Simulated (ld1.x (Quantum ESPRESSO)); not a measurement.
# O: generating and testing a TM potential

Task: generate the file, and judge it by its errors in other configurations, its logarithmic derivatives, its ghosts and its cutoff.

Method: ld1.x (Quantum ESPRESSO) 7.5, LDA (PW92), scalar-relativistic.

## Step 1: Settings

The settings as typed:

```json
{
 "element": "oxygen (O, Z = 8)",
 "type": "norm-conserving Troullier–Martins (Kleinman–Bylander form)",
 "frozen core": "[He]",
 "valence charge": "6",
 "reference configuration": "2s2 2p4",
 "partial waves": "2s (bound): rc 0.90 bohr; 2p (bound): rc 2.10 bohr; 3d channel at 0.1 Ry: rc 2.30 bohr",
 "local potential": "all-electron potential smoothed inside 2.00 bohr (lloc = -1)",
 "core correction": "Bessel-smoothed model core, default radius (core density twice the valence density)"
}
```

The outer shells as boxes (Hund's rule for the drawing; the calculation is spin-unpolarised):

```
[He] core
2s [↑↓]
2p [↑↓][↑ ][↑ ]
```

An earlier all-electron run gives the scale for the radii.

All-electron outer shells of the reference configuration (LDA (PW92), scalar-relativistic, ld1.x):

| shell | level (eV) | outermost node (bohr) | outermost maximum (bohr) |
| --- | --- | --- | --- |
| 1s | -510.87 | – | 0.13 |
| 2s | -23.75 | 0.28 | 0.88 |
| 2p | -9.20 | – | 0.82 |

## Step 2: Generation

O.in

```
 &input
   title='O', zed=8., rel=1, dft='PW', iswitch=3,
   config='[He] 2s2 2p4 3d-2',
   nld=3, rlderiv=2.50, eminld=-4.0, emaxld=5.0, deld=0.02
 /
 &inputp
   pseudotype=2, tm=.true., lloc=-1, rcloc=2.00,
   nlcc=.true., new_core_ps=.true.,
   file_pseudopw='O.UPF', file_wfcaegen='ae.wfc', file_wfcncgen='nc.wfc', file_beta='beta', file_chi='chi'
 /
3
2S  1  0   2.00   0.00  0.90  0.90  0.0
2P  2  1   4.00   0.00  2.10  2.10  0.0
3D  3  2  -2.00   0.10  2.30  2.30  0.0
 &test
   configts(1)='2s2 2p4'
 /
```

On the command line:

```console
$ ld1.x < O.in > O.out
```

Output in O.out (without the banner and most projector matrices):

```text
     Program LD1 v.7.5
     --------------------------- All-electron run ----------------------------

     O
     scalar relativistic calculation

     atomic number is  8.00
     dft =PW   lsd =0 sic =0 latt =0  beta=0.20 tr2=1.0E-14
     Exchange-correlation= PW
                           (   1   4   0   0   0   0   0)
     mesh =1095 r(mesh) =  99.04343 a.u. xmin = -7.00 dx = 0.01250
     1 Ry =  13.60569312 eV, c = 137.03599908

     n l     nl                  e(Ry)          e(Ha)          e(eV)
     1 0     1S 1( 2.00)       -37.5480       -18.7740      -510.8670
     2 0     2S 1( 2.00)        -1.7458        -0.8729       -23.7535
     2 1     2P 1( 4.00)        -0.6760        -0.3380        -9.1976

     final scf error:  1.3E-15 reached in  28 iterations

     Etot =    -149.052510 Ry,     -74.526255 Ha,   -2027.962713 eV

     Ekin =     148.546932 Ry,      74.273466 Ha,    2021.083973 eV
     Encl =    -354.760019 Ry,    -177.380009 Ha,   -4826.755947 eV
     Eh   =      72.705171 Ry,      36.352585 Ha,     989.204239 eV
     Exc  =     -15.544594 Ry,      -7.772297 Ha,    -211.494978 eV

     normalization and overlap integrals

     s(1S/1S) =  1.000000  <r> =   0.2007  <r2> =    0.0544  r(max) =   0.1298
     s(2S/2S) =  1.000000  <r> =   1.1472  <r2> =    1.6041  r(max) =   0.8786
     s(2P/2P) =  1.000000  <r> =   1.2642  <r2> =    2.1308  r(max) =   0.8151

     ------------------------ End of All-electron run ------------------------

     --------------------- Generating NC pseudopotential ---------------------

      Generating local potential from pseudized AE potential:
      Matching radius rcloc =   2.0000

      Local pseudo, rcloc= 2.005 Estimated cut-off energy=     6.10 Ry

      Computing core charge for nlcc:

       r > 0.34 : true rho core
      Core charge pseudized with two Bessel functions
      Integrated core pseudo-charge :   1.37

      Wfc   2S  rcut= 0.901  Using Troullier-Martins method

      Wfc   2P  rcut= 2.108  Using Troullier-Martins method

      Wfc   3D  rcut= 2.272  Using Troullier-Martins method

     ------------------- End of pseudopotential generation -------------------

     [... the all-electron block is printed once more ...]


     Computing logarithmic derivative in   2.49510
     Computing logarithmic derivative in   2.49510
     Computing the partial wave expansion
     R is outside the sphere for l=    0 j= 0.00
     R is outside the sphere for l=    1 j= 0.00
     R is outside the sphere for l=    2 j= 0.00

     ---------------------- Testing the pseudopotential ----------------------

     O
     scalar relativistic calculation

     atomic number is  8.00   valence charge is  6.00
     dft =PW   lsd =0 sic =0 latt =0  beta=0.20 tr2=1.0E-14
     mesh =1095 r(mesh) =  99.04343 xmin = -7.00 dx = 0.01250

     n l     nl             e AE (Ry)        e PS (Ry)    De AE-PS (Ry)
     1 0     2S   1( 2.00)       -1.74585       -1.74588        0.00004
     2 1     2P   1( 4.00)       -0.67601       -0.67601        0.00000

     eps = 2.0E-16  iter =  6

     Etot =    -149.052510 Ry,     -74.526255 Ha,   -2027.962713 eV
     Etotps =   -34.795601 Ry,     -17.397800 Ha,    -473.418268 eV

     Ekin =      18.348396 Ry,       9.174198 Ha,     249.642645 eV
     Encl =     -57.185555 Ry,     -28.592778 Ha,    -778.049117 eV
     Ehrt =      26.287572 Ry,      13.143786 Ha,     357.660637 eV
     Ecxc =     -10.577561 Ry,      -5.288781 Ha,    -143.915054 eV
     (Ecc =      -4.127128 Ry,      -2.063564 Ha,     -56.152431 eV)
     Epseu=     -11.668452 Ry,      -5.834226 Ha,    -158.757379 eV

     ---------------------- End of pseudopotential test ----------------------
```

Run time: 1 s. Hardware: 1 thread of Neoverse-V1, shared host. (Generation and the later configuration tests together.)

Partial waves on a coarse radial grid (AE all-electron, PS pseudo):

| r (bohr) | 2s AE | 2s PS |
| --- | --- | --- |
| 0.115 | -0.4183 | 0.1177 |
| 0.230 | -0.1562 | 0.2484 |
| 0.345 | 0.2225 | 0.4031 |
| 0.460 | 0.5424 | 0.5815 |
| 0.575 | 0.7639 | 0.7583 |
| 0.690 | 0.8932 | 0.8890 |
| 0.805 | 0.9500 | 0.9498 |
| 0.920 | 0.9547 | 0.9547 |
| 1.035 | 0.9249 | 0.9249 |
| 1.150 | 0.8735 | 0.8735 |
| 1.265 | 0.8103 | 0.8103 |
| 1.380 | 0.7416 | 0.7416 |
| 1.495 | 0.6719 | 0.6719 |
| 1.610 | 0.6040 | 0.6040 |
| 1.725 | 0.5396 | 0.5396 |
| 1.840 | 0.4796 | 0.4796 |
| 1.955 | 0.4245 | 0.4245 |
| 2.070 | 0.3745 | 0.3745 |
| 2.185 | 0.3294 | 0.3294 |
| 2.300 | 0.2891 | 0.2891 |
| 2.415 | 0.2531 | 0.2531 |
| 2.530 | 0.2213 | 0.2213 |
| 2.645 | 0.1931 | 0.1931 |
| 2.760 | 0.1683 | 0.1683 |
| 2.875 | 0.1465 | 0.1465 |
| 2.990 | 0.1273 | 0.1273 |

(Continued in part 2 of 2.)
